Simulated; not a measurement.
# wB97M-V/STO-3G run of C2H2S (ethenethione)

Aim: the electronic atomisation energy of C2H2S (ethenethione) at wB97M-V/STO-3G, from 4 runs. 

The results are computed with an electronic-structure code.

45 further runs of the same task are left out: 1 that didn't finish, 44 set aside as unsound or not needed.

## Step 1: The system as given

The species is C2H2S (5 atoms), meant as a singlet with charge 0. As SMILES, `C=C=S`. Geometry: relaxed at PBE0-D4/def2-TZVP.

Bond lengths: C1–C2 1.303 Å, C2–S3 1.551 Å, C1–H4 1.084 Å, C1–H5 1.084 Å. Angles: C1–C2–S3 180.0°, C2–C1–H4 120.5°, C2–C1–H5 120.5°, H4–C1–H5 118.9°.

## Step 2: The energy at wB97M-V/STO-3G

in.yaml reads:

```yaml
crystal:
  periodic: [false, false, false]
  atoms:
    - {symbol: C, position_ang: [0.548210, -0.249340, 0.104130]}
    - {symbol: C, position_ang: [-0.620590, 0.282310, -0.117960]}
    - {symbol: S, position_ang: [-2.011740, 0.915010, -0.382210]}
    - {symbol: H, position_ang: [1.399960, 0.016540, -0.510810]}
    - {symbol: H, position_ang: [0.684170, -0.964520, 0.906870]}
basis:
  gaussian: {orbitals: STO-3G}
accuracy: high
hamiltonian: {xc: {name: wB97M-V}}
```

The run is started by

```
$ dft run in.yaml --threads 1 --pin off --max-ram 3480MiB --events-out events.jsonl --progress --plain --runs-dir runs
```

What it wrote:

```text
Warning: RAYON_NUM_THREADS=1 ignored (pool sized by the plan → 1); use --threads N
Functional definition: wB97M-V
  name "wB97M-V"
  parameter omega = 0.3/bohr
  parameter cx = 0.15
  parameter cx01 = 1.007
  parameter cx10 = 0.259
  parameter css00 = 0.443
  parameter css04 = -1.437
  parameter css10 = -4.535
  parameter css20 = -3.390
  parameter css43 = 4.278
  parameter cos00 = 1.000
  parameter cos10 = 1.358
  parameter cos20 = 2.924
  parameter cos21 = -8.812
  parameter cos60 = -1.390
  parameter cos61 = 9.142
  parameter b = 6.0
  parameter c = 0.01
  gx(w, u) = 1 - cx + cx01*u + cx10*w
  gss(w, u) = css00 + css04*u^4 + css10*w + css20*w^2 + css43*w^4*u^3
  gos(w, u) = cos00 + cos10*w + (cos20 + cos21*u)*w^2 + (cos60 + cos61*u)*w^6
  exchange = spin_sum(e_x_unif_sr(omega)*gx(b97_w, b97_u_x)) + cx*exact_x_sr(omega) + exact_x_lr(omega)
  correlation = spin_sum(e_c_pw_mod_same_spin*gss(b97_w, b97_u_same))
      + integral(e_c_pw_mod_opposite_spin*gos(b97_w_opposite, b97_u_opposite)) + vv10(b, c)
371 factors; integrals over basis functions are off by at most 1.8e-8 eV
145 factors; integrals over basis functions are off by at most 6.4e-10 eV
mean field evaluation 1: about -12793.9065 eV, gradient 1.8e1 eV
mean field evaluation 2: about -12793.6979 eV, gradient 2.1e1 eV
mean field evaluation 4: about -12794.9115 eV, gradient 8.6e-1 eV
mean field evaluation 8: about -12794.8519 eV, gradient 3.6e-3 eV
mean field evaluation 16: about -12794.8519 eV, gradient 2.0e-6 eV
mean field -12794.85188863 eV, -470.2021342450 hartree, gradient 2.5e-8 eV, S^2 0.000000; 0 other end points of the search recorded, 0 dependent functions left out
reference -12794.85189076 eV, -470.2021343235 hartree; 15, 15 occupied and 6, 6 virtual orbitals, 371 factors
Total energy: -12794.85189076 eV, -470.2021343235 hartree
```

Run time: 18 s. Hardware: 1 thread of Arm Neoverse V2, shared host; peak memory 0.26 GiB.

## Step 3: The C atom

molecule.yaml reads:

```yaml
crystal:
  periodic: [false, false, false]
  atoms:
    - symbol: C
      position_ang: [0.000000, 0.000000, 0.000000]
basis:
  gaussian: {orbitals: STO-3G}
total_charge: 0
magnetization: {spin_polarized: true, initial_magnetization: 2}
hamiltonian: {xc: {name: wB97M-V}}
accuracy: high
```

Run the same way, it converges to -37.34862 Eh (log not shown).

## Step 4: The H atom at the same level

input.yaml reads:

```yaml
crystal:
  periodic: [false, false, false]
  atoms:
    - {symbol: H, position_ang: [0.000000, 0.000000, 0.000000]}
basis:
  gaussian: {orbitals: STO-3G}
magnetization: {spin_polarized: true, initial_magnetization: 1}
hamiltonian: {xc: {name: wB97M-V}}
accuracy: high
```

Run the same way, it converges to -0.45654 Eh (log not shown).

## Step 5: The S atom, same level

run.yaml reads:

```yaml
crystal:
  periodic: [false, false, false]
  atoms:
    - {symbol: S, position_ang: [0.000000, 0.000000, 0.000000]}
basis:
  gaussian: {orbitals: STO-3G}
magnetization: {spin_polarized: true, initial_magnetization: 2}
hamiltonian: {xc: {name: wB97M-V}}
accuracy: high
```

Run the same way, it converges to -393.70975 Eh (log not shown).

## Step 6: Results

At wB97M-V/STO-3G:

| quantity | value |
| --- | --- |
| molecule: total energy | -470.20213 Eh |
| C atom: total energy | -37.34862 Eh |
| C atom: ⟨S²⟩ | 2.000 |
| H atom: total energy | -0.45654 Eh |
| H atom: ⟨S²⟩ | 0.750 |
| S atom: total energy | -393.70975 Eh |
| S atom: ⟨S²⟩ | 2.000 |
| electronic atomisation energy | 24.002 eV |

What this shows: Taking the molecule apart into free atoms costs 24.00 eV (2316 kJ/mol), before zero-point energy and without spin-orbit coupling. In a minimal basis such a difference can be off by several eV, whatever the method.
